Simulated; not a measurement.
**C2H7BSeSi: vertical spin-state energies from a Python script**

The task is vertical spin-state energies, for C2H7BSeSi. SMILES: B[Si]1(C)C[Se]1.

All numbers are computed with an electronic-structure code, driven from Python. Level of theory: r2SCAN0/def2-SVPD.

### Step 1. Starting point

Bond lengths: B1–Si2 1.885 Å, Si2–C3 1.836 Å, Si2–C4 1.779 Å, Si2–Se5 2.354 Å, C4–Se5 1.882 Å, B1–H6 1.206 Å, B1–H7 1.217 Å, C3–H8 1.106 Å, C3–H9 1.156 Å, C3–H10 1.134 Å, C4–H11 1.119 Å, C4–H12 1.155 Å. Angles (14 of 22 angles, heavy atoms first): B1–Si2–C3 119.6°, B1–Si2–C4 122.6°, B1–Si2–Se5 110.6°, C3–Si2–C4 117.4°, C3–Si2–Se5 110.1°, C4–Si2–Se5 51.9°, Si2–C4–Se5 80.0°, Si2–Se5–C4 48.1°, Si2–B1–H6 123.5°, Si2–B1–H7 121.4°, Si2–C3–H8 112.5°, Si2–C3–H9 111.6°, Si2–C3–H10 111.2°, Si2–C4–H11 116.0°.

No structure file is read: the coordinates are typed or built in the script.

### Step 2. Script

The input, run_spin.py:

```python
"""Gap between spin states of C2H7BSeSi at one geometry."""

import dft as az


def main() -> None:
    system = (
        az.Crystal.molecule()
        .atom("B", (-0.6142, 1.885, 0.1809))
        .atom("Si", (-0.0864, 0.0868, -0.022))
        .atom("C", (1.2382, -0.5968, 1.0497))
        .atom("C", (-0.9374, -1.047, -1.0974))
        .atom("Se", (0.3711, -0.3916, -2.2807))
        .atom("H", (-0.9964, 2.3524, 1.225))
        .atom("H", (-0.6556, 2.6445, -0.7687))
        .atom("H", (1.4733, -1.6509, 0.8125))
        .atom("H", (0.9783, -0.4861, 2.1703))
        .atom("H", (2.2101, -0.0297, 0.9113))
        .atom("H", (-0.8943, -2.1264, -0.8054))
        .atom("H", (-2.0096, -0.6953, -1.3415))
    )

    calc = (
        system.calculation()
        .basis(gaussian="def2-SVPD")
        .functional("r2scan0")
    )
    found = {}
    for unpaired in [0, 2]:
        rep = calc.spin("collinear", total=unpaired).run(threads=1).report
        s = unpaired / 2
        found[unpaired] = rep["free_energy_ev"]
        print(f"2S+1 = {unpaired + 1}: E = {found[unpaired]:.5f} eV, <S^2> = {abs(rep['mean_field']['state']['spin_squared']):.3f} (pure state {s * (s + 1):.2f})")
    lowest = min(found, key=found.get)
    for unpaired, e in found.items():
        print(f"multiplicity {unpaired + 1}: {96.485332 * (e - found[lowest]):.1f} kJ/mol above the lowest")


if __name__ == "__main__":
    main()
```

### Step 3. The input behind the calls

The engine receives this input (first run):

```yaml
crystal:
  periodic: [false, false, false]
  atoms:
    - { symbol: B, position_ang: [-0.6142, 1.885, 0.1809] }
    - { symbol: Si, position_ang: [-0.0864, 0.0868, -0.022] }
    - { symbol: C, position_ang: [1.2382, -0.5968, 1.0497] }
    - { symbol: C, position_ang: [-0.9374, -1.047, -1.0974] }
    - { symbol: Se, position_ang: [0.3711, -0.3916, -2.2807] }
    - { symbol: H, position_ang: [-0.9964, 2.3524, 1.225] }
    - { symbol: H, position_ang: [-0.6556, 2.6445, -0.7687] }
    - { symbol: H, position_ang: [1.4733, -1.6509, 0.8125] }
    - { symbol: H, position_ang: [0.9783, -0.4861, 2.1703] }
    - { symbol: H, position_ang: [2.2101, -0.0297, 0.9113] }
    - { symbol: H, position_ang: [-0.8943, -2.1264, -0.8054] }
    - { symbol: H, position_ang: [-2.0096, -0.6953, -1.3415] }
basis:
  gaussian:
    orbitals: def2-SVPD
hamiltonian:
  xc: r2scan0
magnetization:
  spin_polarized: true
  initial_magnetization: 0.0
```

### Step 4. The run

Command:

```console
$ python run_spin.py
```

Standard output:

```text
2S+1 = 1: E = -76074.86904 eV, <S^2> = 0.000 (pure state 0.00)
2S+1 = 3: E = -76072.74590 eV, <S^2> = 2.012 (pure state 2.00)
multiplicity 1: 0.0 kJ/mol above the lowest
multiplicity 3: 204.9 kJ/mol above the lowest
```

Wall time 64 s (1 thread of Intel Xeon 6975P-C (Granite Rapids), shared host); peak memory 0.87 GiB.

### Step 5. Inputs of later runs

The engine's inputs for the other runs:

Run 2, against run 1:

```diff
@@ -23 +23 @@
-  initial_magnetization: 0.0
+  initial_magnetization: 2.0
```

Lines on the test bed's own set-up are left out of the output.

### Step 6. The runs side by side

One row for each of the 2 runs:

```tsv
run	2S+1	energy from run 1 (eV)	<S²>	SCF cycles	CPU time (s)
1	1	0.0000	0.00	16	21
2	3	2.1231	2.01	43	43
```

### Step 7. Summary of results

| quantity | value |
| --- | --- |
| runs compared | 2 |
| lowest | run 1 (2S+1 = 1) |
| next above it by | 2.123 eV |

**Reading.** In order: multiplicity 1 (+0.00 eV) and multiplicity 3 (+2.12 eV), all at the one geometry. The geometry is a force-field or estimated start, not a minimum of this method, and the basis set is short of its limit. All parts are taken at fixed geometry, without zero-point energy.
